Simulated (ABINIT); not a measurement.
# TiTe (P6_3/mmc) in ABINIT: single point with LDA

Aim: the single point of TiTe with LDA.

Program: ABINIT 10.8.3 (patched build). These are calculated values, not measurements. Logs are shortened: lines on timing, memory, paths and dates and some standing lists are left out, and cuts for length are marked. The log counts tension as positive stress, the text compression.

**1. Starting point**

The structure is hexagonal, space group P6_3/mmc (No. 194). Conventional cell: a = 4.523 Å, b = 4.523 Å, c = 6.304 Å, α = 90.00°, β = 90.00°, γ = 120.00°. Ti (site symmetry -3m) is surrounded by 6 Te at 3.05 Å and 2 Ti at 3.15 Å. Around Te (site symmetry -6m2) lie 6 Ti at 3.05 Å.

The cell comes from a database or a generator and needn't be the stable form of this composition.

**2. Single point, LDA**

File run.abi:

```
# Pseudopotentials
pp_dirpath "./"
pseudos "Ti.hgh, Te.hgh"

# Structure
acell 3*1.0 Angstrom
rprim
     4.5229977900     0.0000000000     0.0000000000
    -2.2614989000     3.9170309900     0.0000000000
     0.0000000000     0.0000000000     6.3039516100
ntypat 2
znucl 22 52
natom 4
typat 1 1 2 2
xred
     0.0000000000     0.0000000000     0.0000000000
     0.0000000000     0.0000000000     0.5000000000
     0.3333333333     0.6666666667     0.2500000000
     0.6666666667     0.3333333333     0.7500000000

# Plane-wave basis
ecut 32.0

# k points
kptopt 1
ngkpt 5 5 3
nshiftk 1
shiftk 0.0 0.0 0.0

# Exchange and correlation
ixc 7

# Bands and occupations
nband 14
occopt 3
tsmear 0.00183747

# SCF cycle
nstep 100
tolvrs 1.0e-10

# Output
iomode 3
prtwf 0
prteig 0
prtebands 0
enunit 1
prtden 1
prtvha 1
prtvclmb 1
prtpot 1
prtelf 1
```

Potentials or basis: HGH LDA.

Run with:

```
$ abinit run.abi > log 2>&1
```

run.abo:

```text
.Version 10.8.3 of ABINIT
 Symmetries : space group P6_3/m m c (#194); Bravais hP (primitive hexag.)
================================================================================
 Values of the parameters that define the memory need of the present run
     intxc =       0    ionmov =       0      iscf =       7    lmnmax =       6
     lnmax =       6     mgfft =      64  mpssoang =       3    mqgrid =    3034
     natom =       4  nloc_mem =       1    nspden =       1   nspinor =       1
    nsppol =       1      nsym =      24    n1xccc =       0    ntypat =       2
    occopt =       3   xclevel =       1
       mpw =        6533          nfft =      129600          nkpt =          10
================================================================================
================================================================================

--------------------------------------------------------------------------------
------------- Echo of variables that govern the present computation ------------
--------------------------------------------------------------------------------
 -outvars: echo values of preprocessed input variables --------
            acell      1.8897261259E+00  1.8897261259E+00  1.8897261259E+00 Bohr
              amu      4.78800000E+01  1.27600000E+02
             ecut      3.20000000E+01 Hartree
           enunit           1
              ixc           7
         kptrlatt        5    0    0      0    5    0      0    0    3
          kptrlen      3.57382262E+01
            natom           4
            nband          14
            ngfft          45      45      64
             nkpt          10
            nstep         100
             nsym          24
           ntypat           2
           occopt           3
        prtebands           0
           prteig           0
           prtelf           1
           prtpot           1
         prtvclmb           1
           prtvha           1
            prtwf           0
            rprim      4.5229977900E+00  0.0000000000E+00  0.0000000000E+00
                      -2.2614989000E+00  3.9170309900E+00  0.0000000000E+00
                       0.0000000000E+00  0.0000000000E+00  6.3039516100E+00
          spgroup         194
           tolvrs      1.00000000E-10
           tsmear      1.83747000E-03 Hartree
            typat      1  1  2  2
           xangst      0.0000000000E+00  0.0000000000E+00  0.0000000000E+00
                       0.0000000000E+00  0.0000000000E+00  3.1519758050E+00
                      -3.3333331842E-09  2.6113539933E+00  1.5759879025E+00
                       2.2614988933E+00  1.3056769967E+00  4.7279637075E+00
            xcart      0.0000000000E+00  0.0000000000E+00  0.0000000000E+00
                       0.0000000000E+00  0.0000000000E+00  5.9563710269E+00
                      -6.2990868046E-09  4.9347438652E+00  2.9781855135E+00
                       4.2736135424E+00  2.4673719326E+00  8.9345565404E+00
             xred      0.0000000000E+00  0.0000000000E+00  0.0000000000E+00
                       0.0000000000E+00  0.0000000000E+00  5.0000000000E-01
                       3.3333333333E-01  6.6666666667E-01  2.5000000000E-01
                       6.6666666667E-01  3.3333333333E-01  7.5000000000E-01
            znucl       22.00000   52.00000

================================================================================

 chkinp: Checking input parameters for consistency.

================================================================================
== DATASET  1 ==================================================================

--- !DatasetInfo
iteration_state: {dtset: 1, }
dimensions: {natom: 4, nkpt: 10, mband: 14, nsppol: 1, nspinor: 1, nspden: 1, mpw: 6533, }
cutoff_energies: {ecut:  32.0, pawecutdg:  -1.0, }
electrons: {nelect:   2.00000000E+01, charge:   0.00000000E+00, occopt:   3.00000000E+00, tsmear:   1.83747000E-03, }
meta: {optdriver: 0, ionmov: 0, optcell: 0, iscf: 7, paral_kgb: 0, }
...

 Exchange-correlation functional for the present dataset will be:
  LDA: Perdew-Wang 92 LSD fit to Ceperley-Alder data - ixc=7
  J.P.Perdew and Y.Wang, PRB 45, 13244 (1992)

 Real(R)+Recip(G) space primitive vectors, cartesian coordinates (Bohr,Bohr^-1):
 R(1)=  8.5472271  0.0000000  0.0000000  G(1)=  0.1169970  0.0675483  0.0000000
 R(2)= -4.2736136  7.4021158  0.0000000  G(2)=  0.0000000  0.1350965  0.0000000
 R(3)=  0.0000000  0.0000000 11.9127421  G(3)=  0.0000000  0.0000000  0.0839437
 Unit cell volume ucvol=  7.5369018E+02 bohr^3
 Angles (23,13,12)=  9.00000000E+01  9.00000000E+01  1.20000000E+02 degrees

 getcut: wavevector=  0.0000  0.0000  0.0000  ngfft=  45  45  64
         ecut(hartree)=     32.000   => boxcut(ratio)=   2.02156

--- Pseudopotential description ------------------------------------------------
- pspini: atom type   1  psp file is ./Ti.hgh
    3    1    2    0      2001   0.00000      pspcod,pspxc,lmax,lloc,mmax,r2well

 pspatm : COMMENT -
  the projectors are not normalized,
  so that the KB energies are not consistent with
  definition in PRB44, 8503 (1991).
  However, this does not influence the results obtained hereafter.

- pspini: atom type   2  psp file is ./Te.hgh
    3    1    2    0      2001   0.00000      pspcod,pspxc,lmax,lloc,mmax,r2well

 pspatm : COMMENT -
  the projectors are not normalized,
  so that the KB energies are not consistent with
  definition in PRB44, 8503 (1991).
  However, this does not influence the results obtained hereafter.

   2.14397634E+03                                ecore*ucvol(ha*bohr**3)
--------------------------------------------------------------------------------

================================================================================

--- !BeginCycle
iteration_state: {dtset: 1, }
solver: {iscf: 7, nstep: 100, nline: 4, wfoptalg: 0, }
tolerances: {tolvrs: 1.00E-10, }
...

     iter   Etot(hartree)      deltaE(h)  residm     vres2
 ETOT  1  -23.306926830211    -2.331E+01 1.252E-01 4.195E+02
 ETOT  2  -23.571694430969    -2.648E-01 3.470E-02 2.210E+02
 ETOT  3  -23.513272031485     5.842E-02 5.267E-03 5.776E+02
 ETOT  4  -23.615294943121    -1.020E-01 6.696E-03 1.862E+00
 ETOT  5  -23.619679560055    -4.385E-03 1.313E-02 3.504E-01
 ETOT  6  -23.620687715188    -1.008E-03 4.024E-03 2.041E+00
 ETOT  7  -23.621838265098    -1.151E-03 5.774E-03 2.424E-02
 ETOT  8  -23.622281387002    -4.431E-04 1.715E-03 5.529E-01
 ETOT  9  -23.622774276647    -4.929E-04 2.580E-03 2.345E-01
 ETOT 10  -23.623155297257    -3.810E-04 6.613E-04 1.629E-02
[... 36 lines left out ...]
 ETOT 47  -23.624067083634    -7.071E-11 5.940E-05 2.004E-09
 ETOT 48  -23.624067083680    -4.545E-11 8.639E-05 4.065E-09
 ETOT 49  -23.624067083711    -3.151E-11 5.292E-05 2.757E-10
 ETOT 50  -23.624067083731    -1.945E-11 7.593E-05 2.044E-09
 ETOT 51  -23.624067083744    -1.337E-11 4.656E-05 1.835E-09
 ETOT 52  -23.624067083752    -8.242E-12 6.595E-05 2.731E-09
 ETOT 53  -23.624067083758    -6.128E-12 4.050E-05 2.087E-09
 ETOT 54  -23.624067083763    -4.206E-12 5.671E-05 1.609E-09
 ETOT 55  -23.624067083765    -2.075E-12 3.489E-05 4.203E-09
 ETOT 56  -23.624067083768    -3.855E-12 4.834E-05 3.245E-11

 At SCF step   56       vres2   =  3.24E-11 < tolvrs=  1.00E-10 =>converged.

 Compute ELF
--------------------------------------------------------------------------------

 Compute kinetic energy density

 Compute gradient of the electron density
 Electron Localization Function (ELF) [min:0;max:1]
)     Maximum=    8.7162E-01  at reduced coord.    0.4444    0.2222    0.8438
)     Minimum=    0.0000E+00  at reduced coord.    0.3333    0.6667    0.2500
   Integrated=    2.7176E+02

--------------------------------------------------------------------------------
 End of ELF section

 Cartesian components of stress tensor (hartree/bohr^3)
  sigma(1 1)=  4.80547739E-04  sigma(3 2)=  0.00000000E+00
  sigma(2 2)=  4.80547733E-04  sigma(3 1)=  0.00000000E+00
  sigma(3 3)=  5.47324787E-04  sigma(2 1)=  5.43119133E-12

--- !ResultsGS
iteration_state: {dtset: 1, }
comment   : Summary of ground state results
lattice_vectors:
- [  8.5472271,   0.0000000,   0.0000000, ]
- [ -4.2736136,   7.4021158,   0.0000000, ]
- [  0.0000000,   0.0000000,  11.9127421, ]
lattice_lengths: [   8.54723,    8.54723,   11.91274, ]
lattice_angles: [ 90.000,  90.000, 120.000, ] # degrees, (23, 13, 12)
lattice_volume:   7.5369018E+02
convergence: {deltae: -3.855E-12, res2:  3.245E-11, residm:  4.834E-05, diffor: null, }
etotal    :  -2.36240671E+01
entropy   :   0.00000000E+00
fermie    :   9.09044740E-02
cartesian_stress_tensor: # hartree/bohr^3
- [  4.80547739E-04,   5.43119133E-12,   0.00000000E+00, ]
- [  5.43119133E-12,   4.80547733E-04,   0.00000000E+00, ]
- [  0.00000000E+00,   0.00000000E+00,   5.47324787E-04, ]
pressure_GPa:  -1.4793E+01
xred      :
- [  0.0000E+00,   0.0000E+00,   0.0000E+00, Ti]
- [  0.0000E+00,   0.0000E+00,   5.0000E-01, Ti]
- [  3.3333E-01,   6.6667E-01,   2.5000E-01, Te]
- [  6.6667E-01,   3.3333E-01,   7.5000E-01, Te]
cartesian_forces: # hartree/bohr
- [  6.30062872E-29,   2.36448529E-27,  -0.00000000E+00, ]
- [  6.30062872E-29,   2.36448529E-27,  -0.00000000E+00, ]
- [ -4.41044010E-28,   3.08838156E-26,  -0.00000000E+00, ]
- [  3.15031436E-28,  -3.56127862E-26,  -0.00000000E+00, ]
force_length_stats: {min:   2.36532461E-27, max:   3.56141796E-26, mean:   1.78079484E-26, }
...

 Integrated electronic density in atomic spheres:
 ------------------------------------------------
 Atom  Sphere_radius  Integrated_density
    1        2.00000          1.74028481
    2        2.00000          1.74028481
    3        2.00000          2.13949726
    4        2.00000          2.13949726
================================================================================

 ----iterations are completed or convergence reached----

 Mean square residual over all n,k,spin=   35.551E-08; max=  48.340E-06
 reduced coordinates (array xred) for    4 atoms
       0.000000000000      0.000000000000      0.000000000000
       0.000000000000      0.000000000000      0.500000000000
       0.333333333333      0.666666666667      0.250000000000
       0.666666666667      0.333333333333      0.750000000000
 rms dE/dt=  1.0212E-25; max dE/dt=  2.8219E-25; dE/dt below (all hartree)
    1       0.000000000000      0.000000000000      0.000000000000
    2       0.000000000000      0.000000000000      0.000000000000
    3       0.000000000000     -0.000000000000      0.000000000000
    4      -0.000000000000      0.000000000000      0.000000000000

 cartesian coordinates (angstrom) at end:
    1      0.00000000000000     0.00000000000000     0.00000000000000
    2      0.00000000000000     0.00000000000000     3.15197580500000
    3     -0.00000000333333     2.61135399333333     1.57598790250000
    4      2.26149889333333     1.30567699666667     4.72796370750000

 cartesian forces (hartree/bohr) at end:
    1      0.00000000000000     0.00000000000000    -0.00000000000000
    2      0.00000000000000     0.00000000000000    -0.00000000000000
    3     -0.00000000000000     0.00000000000000    -0.00000000000000
    4      0.00000000000000    -0.00000000000000    -0.00000000000000
 frms,max,avg= 1.3642959E-26 3.5612786E-26   0.000E+00  0.000E+00  0.000E+00 h/b

 cartesian forces (eV/Angstrom) at end:
    1      0.00000000000000     0.00000000000000    -0.00000000000000
    2      0.00000000000000     0.00000000000000    -0.00000000000000
    3     -0.00000000000000     0.00000000000000    -0.00000000000000
    4      0.00000000000000    -0.00000000000000    -0.00000000000000
 frms,max,avg= 7.0154915E-25 1.8312831E-24   0.000E+00  0.000E+00  0.000E+00 e/A
 length scales=  1.889726125908  1.889726125908  1.889726125908 bohr
              =  1.000000000000  1.000000000000  1.000000000000 angstroms
 Fermi (or HOMO) energy (eV) =   2.47364   Average Vxc (eV)=  -8.80094
 Eigenvalues (   eV  ) for nkpt=  10  k points:
 kpt#   1, nband= 14, wtk=  0.01333, kpt=  0.0000  0.0000  0.0000 (reduced coord)
 -10.05565   -8.79331   -2.85037   -0.97470   -0.97470    0.81076    0.81076    1.08197
   1.81762    1.98653    1.98653    2.32802    2.32802    3.69862
 prteigrs : prtvol=0 or 1, do not print more k-points.

--- !EnergyTerms
iteration_state     : {dtset: 1, }
comment             : Components of total free energy in Hartree
kinetic             :  1.72311564825502E+01
hartree             :  1.51894440948080E+00
xc                  : -5.92951576446383E+00
Ewald energy        : -2.52273074544882E+01
psp_core            :  2.84463881553532E+00
local_psp           : -7.38781676544192E+00
non_local_psp       : -6.67100122956027E+00
internal            : -2.36209015063878E+01
'-kT*entropy'       : -3.16557738060433E-03
total_energy        : -2.36240670837684E+01
total_energy_eV     : -6.42843614117389E+02
band_energy         : -1.52474501269189E+00
...

 Cartesian components of stress tensor (hartree/bohr^3)
  sigma(1 1)=  4.80547739E-04  sigma(3 2)=  0.00000000E+00
  sigma(2 2)=  4.80547733E-04  sigma(3 1)=  0.00000000E+00
  sigma(3 3)=  5.47324787E-04  sigma(2 1)=  5.43119133E-12

-Cartesian components of stress tensor (GPa)         [Pressure= -1.4793E+01 GPa]
- sigma(1 1)=  1.41382026E+01  sigma(3 2)=  0.00000000E+00
- sigma(2 2)=  1.41382024E+01  sigma(3 1)=  0.00000000E+00
- sigma(3 3)=  1.61028512E+01  sigma(2 1)=  1.59791166E-07

== END DATASET(S) ==============================================================
================================================================================

 -outvars: echo values of variables after computation  --------
            acell      1.8897261259E+00  1.8897261259E+00  1.8897261259E+00 Bohr
           etotal     -2.3624067084E+01
            fcart      6.3006287172E-29  2.3644852944E-27 -0.0000000000E+00
                       6.3006287172E-29  2.3644852944E-27 -0.0000000000E+00
                      -4.4104401020E-28  3.0883815613E-26 -0.0000000000E+00
                       3.1503143586E-28 -3.5612786201E-26 -0.0000000000E+00
            rprim      4.5229977900E+00  0.0000000000E+00  0.0000000000E+00
                      -2.2614989000E+00  3.9170309900E+00  0.0000000000E+00
                       0.0000000000E+00  0.0000000000E+00  6.3039516100E+00
           strten      4.8054773903E-04  4.8054773339E-04  5.4732478698E-04
                       0.0000000000E+00  0.0000000000E+00  5.4311913261E-12
           xangst      0.0000000000E+00  0.0000000000E+00  0.0000000000E+00
                       0.0000000000E+00  0.0000000000E+00  3.1519758050E+00
                      -3.3333331842E-09  2.6113539933E+00  1.5759879025E+00
                       2.2614988933E+00  1.3056769967E+00  4.7279637075E+00
             xred      0.0000000000E+00  0.0000000000E+00  0.0000000000E+00
                       0.0000000000E+00  0.0000000000E+00  5.0000000000E-01
                       3.3333333333E-01  6.6666666667E-01  2.5000000000E-01
                       6.6666666667E-01  3.3333333333E-01  7.5000000000E-01
 Calculation completed.
```

Run time: 91 s. Hardware: 1 thread of Intel Xeon 6975P-C (Granite Rapids), shared host; peak memory 0.09 GiB.

Results:

- Free energy: -642.8436 eV
- Band gap on the k mesh: none (metal or under the smearing width)
- Valence electrons inside the program's atomic spheres: Ti 1.74; Te 2.14

Caveat: the cutoff is too short for stress, so the log's stress isn't used; HGH potentials are hard and often keep d shells in the core, so these values are rough.
